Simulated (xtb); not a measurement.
**doublet [SiHCl3]+: a chain of runs**

Wanted: a structure relaxation (doublet [SiHCl3]+, GFN1-xTB), then vibrational wavenumbers (doublet [SiHCl3]+, GFN1-xTB) of Cl3HSi. 

The calculation is run with xtb 6.7.1.

2 further runs of the same task are left out: 1 that didn't finish, 1 set aside as unsound or not needed.

### Step 1. Starting point

[SiHCl3]+ has 5 atoms, charge +1, and is taken as a doublet. As SMILES of the parent species, `Cl[SiH](Cl)Cl`. Geometry: relaxed at GFN2-xTB. That shape belongs to the parent species and isn't relaxed for this state. The run starts from this shape.

Bond lengths: Cl1–Si2 2.010 Å, Si2–Cl3 2.011 Å, Si2–Cl4 2.010 Å, Si2–H5 1.451 Å. Angles: Cl1–Si2–Cl3 109.6°, Cl1–Si2–Cl4 109.6°, Cl3–Si2–Cl4 109.6°, Cl1–Si2–H5 109.3°, Cl3–Si2–H5 109.4°, Cl4–Si2–H5 109.3°.

### Step 2. A structure relaxation at GFN1-xTB (run 1)

mol.coord reads:

```
$coord
      3.162570053129     -1.071644788014      1.673787120365  cl
     -0.150667863916     -0.022544432667      0.139442890736  si
      0.029498624805      3.622453802818     -0.917329752677  cl
     -0.894898703578     -2.193216140241     -2.888030641743  cl
     -2.146502110440     -0.335048441896      1.992130383319  h
$end
```

Started as:

```
$ xtb mol.coord --chrg 1 -u 1 --opt tight --gfn 1 --pop --wbo | tee out.txt
```

The log of the run:

```text
* xtb version 6.7.1
[...]
          :  # basis functions                  42          :
[...]
          :  # electrons                        25          :
[...]
          :  Hamiltonian                  GFN1-xTB          :
[...]
          :  net charge                          1          :
          :  unpaired electrons                  1          :
[...]
   *** convergence criteria satisfied after 12 iterations ***
[...]
   *** GEOMETRY OPTIMIZATION CONVERGED AFTER 6 ITERATIONS ***
[...]
   *** convergence criteria satisfied after 3 iterations ***
[...]
         ::                     SUMMARY                     ::
         :::::::::::::::::::::::::::::::::::::::::::::::::::::
         :: total energy             -14.822837475289 Eh    ::
         :: gradient norm              0.000714953321 Eh/a0 ::
         :: HOMO-LUMO gap              6.595136477721 eV    ::
         ::.................................................::
         :: SCC energy               -14.877738155837 Eh    ::
         :: -> electrostatic           0.093519116210 Eh    ::
         :: repulsion energy           0.057368952130 Eh    ::
         :: dispersion energy         -0.002468271581 Eh    ::
         :: halogen bond corr.         0.000000000000 Eh    ::
         :: add. restraining           0.000000000000 Eh    ::
         :: total charge               1.000000000000 e     ::
         :::::::::::::::::::::::::::::::::::::::::::::::::::::
[...]
        13        1.0020           -0.6355549             -17.2943 (HOMO)
        14                         -0.3931881             -10.6992 (LUMO)
[...]
     #   Z sym  total        # sym  WBO       # sym  WBO       # sym  WBO
 ---------------------------------------------------------------------------
     1  17 cl   1.772 --     2 si   1.474     4 cl   0.109     3 cl   0.109
     2  14 si   5.083 --     1 cl   1.474     4 cl   1.474     3 cl   1.473
                             5 h    0.663
     3  17 cl   1.771 --     2 si   1.473     4 cl   0.109     1 cl   0.109
     4  17 cl   1.772 --     2 si   1.474     1 cl   0.109     3 cl   0.109
     5   1 h    0.906 --     2 si   0.663
 ---------------------------------------------------------------------------
[...]
          | TOTAL ENERGY              -14.822837475289 Eh   |
          | GRADIENT NORM               0.000714953321 Eh/α |
          | HOMO-LUMO GAP               6.595136477721 eV   |
           -------------------------------------------------
[...]
```

Standard error:

```text
normal termination of xtb
```

Run time: 0.1 s. Hardware: 1 thread of Intel Xeon Platinum 8488C (Sapphire Rapids), shared host.

Steps, from the record of the run:

| step | energy from the first frame kept (eV) |
| --- | --- |
| 0 | 0.0000 |
| 1 | -0.0934 |
| 2 | -0.1478 |
| 3 | -0.1430 |
| 4 | -0.1603 |
| 5 | -0.1603 |

After the run. Bond lengths: Cl1–Si2 1.993 Å, Si2–Cl3 1.992 Å, Si2–Cl4 1.993 Å, Si2–H5 1.483 Å. Angles: Cl1–Si2–Cl3 117.2°, Cl1–Si2–Cl4 117.7°, Cl3–Si2–Cl4 117.2°, Cl1–Si2–H5 99.4°, Cl3–Si2–H5 99.4°, Cl4–Si2–H5 99.4°.

### Step 3. Cation: vibrational wavenumbers at GFN1-xTB (run 2)

.CHRG reads:

```
1
```

.UHF reads:

```
1
```

mol.coord reads:

```
$coord
      3.074735582856     -1.136103346125      1.930922154143  cl
      0.140123192141      0.017668939265     -0.129011602528  si
     -0.173571344547      3.716297602167     -0.759443134965  cl
     -1.139656031239     -2.301308474569     -2.806904699213  cl
     -1.901650296472     -0.296554720738      1.764456179824  h
$end
```

Started as:

```
$ xtb mol.coord --hess --pop --wbo --gfn 1 > xtb.out
```

The log of the run:

```text
* xtb version 6.7.1
[...]
          :  # basis functions                  42          :
[...]
          :  # electrons                        25          :
[...]
          :  Hamiltonian                  GFN1-xTB          :
[...]
          :  net charge                          1          :
          :  unpaired electrons                  1          :
[...]
   *** convergence criteria satisfied after 11 iterations ***
[...]
         ::                     SUMMARY                     ::
         :::::::::::::::::::::::::::::::::::::::::::::::::::::
         :: total energy             -14.822837481559 Eh    ::
         :: gradient norm              0.000710691499 Eh/a0 ::
         :: HOMO-LUMO gap              6.595100837711 eV    ::
         ::.................................................::
         :: SCC energy               -14.877737152993 Eh    ::
         :: -> electrostatic           0.093519040970 Eh    ::
         :: repulsion energy           0.057367942371 Eh    ::
         :: dispersion energy         -0.002468270936 Eh    ::
         :: halogen bond corr.         0.000000000000 Eh    ::
         :: add. restraining           0.000000000000 Eh    ::
         :: total charge               1.000000000000 e     ::
         :::::::::::::::::::::::::::::::::::::::::::::::::::::
[...]
        13        1.0020           -0.6355546             -17.2943 (HOMO)
        14                         -0.3931891             -10.6992 (LUMO)
[...]
 projected vibrational frequencies (cm⁻¹)
eigval :       -0.00    -0.00    -0.00     0.00     0.00     0.00
eigval :      161.12   161.95   230.69   425.59   427.33   468.98
eigval :      692.90   693.24  1910.21
 reduced masses (amu)
   1: 33.84   2: 34.44   3: 34.02   4: 34.98   5: 33.97   6: 35.02   7: 34.11   8: 34.13
   9: 29.97  10:  6.41  11:  6.43  12: 34.60  13: 26.37  14: 26.32  15:  1.76
 IR intensities (km·mol⁻¹)
   1:  4.73   2:  3.85   3:  4.89   4:  1.61   5:  5.28   6:  1.92   7: 25.10   8: 24.79
[...]
         ::                  THERMODYNAMIC                  ::
         :::::::::::::::::::::::::::::::::::::::::::::::::::::
         :: total free energy         -14.840901361066 Eh   ::
         ::.................................................::
         :: total energy              -14.822837481559 Eh   ::
         :: zero point energy           0.011782697242 Eh   ::
         :: G(RRHO) w/o ZPVE           -0.029846576749 Eh   ::
         :: G(RRHO) contrib.           -0.018063879507 Eh   ::
         :::::::::::::::::::::::::::::::::::::::::::::::::::::
[...]
          | TOTAL ENERGY              -14.822837481559 Eh   |
          | TOTAL ENTHALPY            -14.804467757685 Eh   |
          | TOTAL FREE ENERGY         -14.840901361066 Eh   |
          | GRADIENT NORM               0.000710689783 Eh/α |
[...]
```

Standard error:

```text
normal termination of xtb
```

It also wrote vibspectrum:

```text
$vibrational spectrum
#  mode     symmetry     wave number   IR intensity    selection rules
#                         cm**(-1)      (km*mol⁻¹)        IR
     1                      -0.00         0.00000          -
     2                      -0.00         0.00000          -
     3                      -0.00         0.00000          -
     4                       0.00         0.00000          -
     5                       0.00         0.00000          -
     6                       0.00         0.00000          -
     7        a            161.12        25.10467         YES
     8        a            161.95        24.79025         YES
     9        a            230.69        52.32744         YES
    10        a            425.59        65.71486         YES
    11        a            427.33        65.44006         YES
    12        a            468.98         2.82086         YES
    13        a            692.90       134.48318         YES
    14        a            693.24       134.57438         YES
    15        a           1910.21        13.99251         YES
$end
```

Run time: 0.26 s. Hardware: 1 thread of Intel Xeon Platinum 8488C (Sapphire Rapids), shared host.

### Step 4. Summary of results

```
                                    quantity         value
    run 1, GFN1-xTB: total energy at the end  -14.82284 Eh
run 1, GFN1-xTB: HOMO energy (partly filled)     -17.29 eV
                run 1, GFN1-xTB: LUMO energy     -10.70 eV
          run 1, GFN1-xTB: dispersion energy  -6.48 kJ/mol
                        cation: total energy  -14.82284 Eh
         cation: HOMO energy (partly filled)     -17.29 eV
                         cation: LUMO energy     -10.70 eV
                   cation: dispersion energy  -6.48 kJ/mol
          cation: lowest harmonic wavenumber      161 cm⁻¹
         cation: highest harmonic wavenumber     1910 cm⁻¹
                   cation: zero-point energy   30.9 kJ/mol
```

The optimisation (run 1, GFN1-xTB) took 6 steps and changed the energy by -0.160 eV. Mulliken charges (run 1, GFN1-xTB) run from +0.12 on H5 to +0.40 on Si2. All 9 modes (cation) are real, so the shape is a minimum at this level. Mulliken charges (cation) run from +0.12 on H5 to +0.40 on Si2.
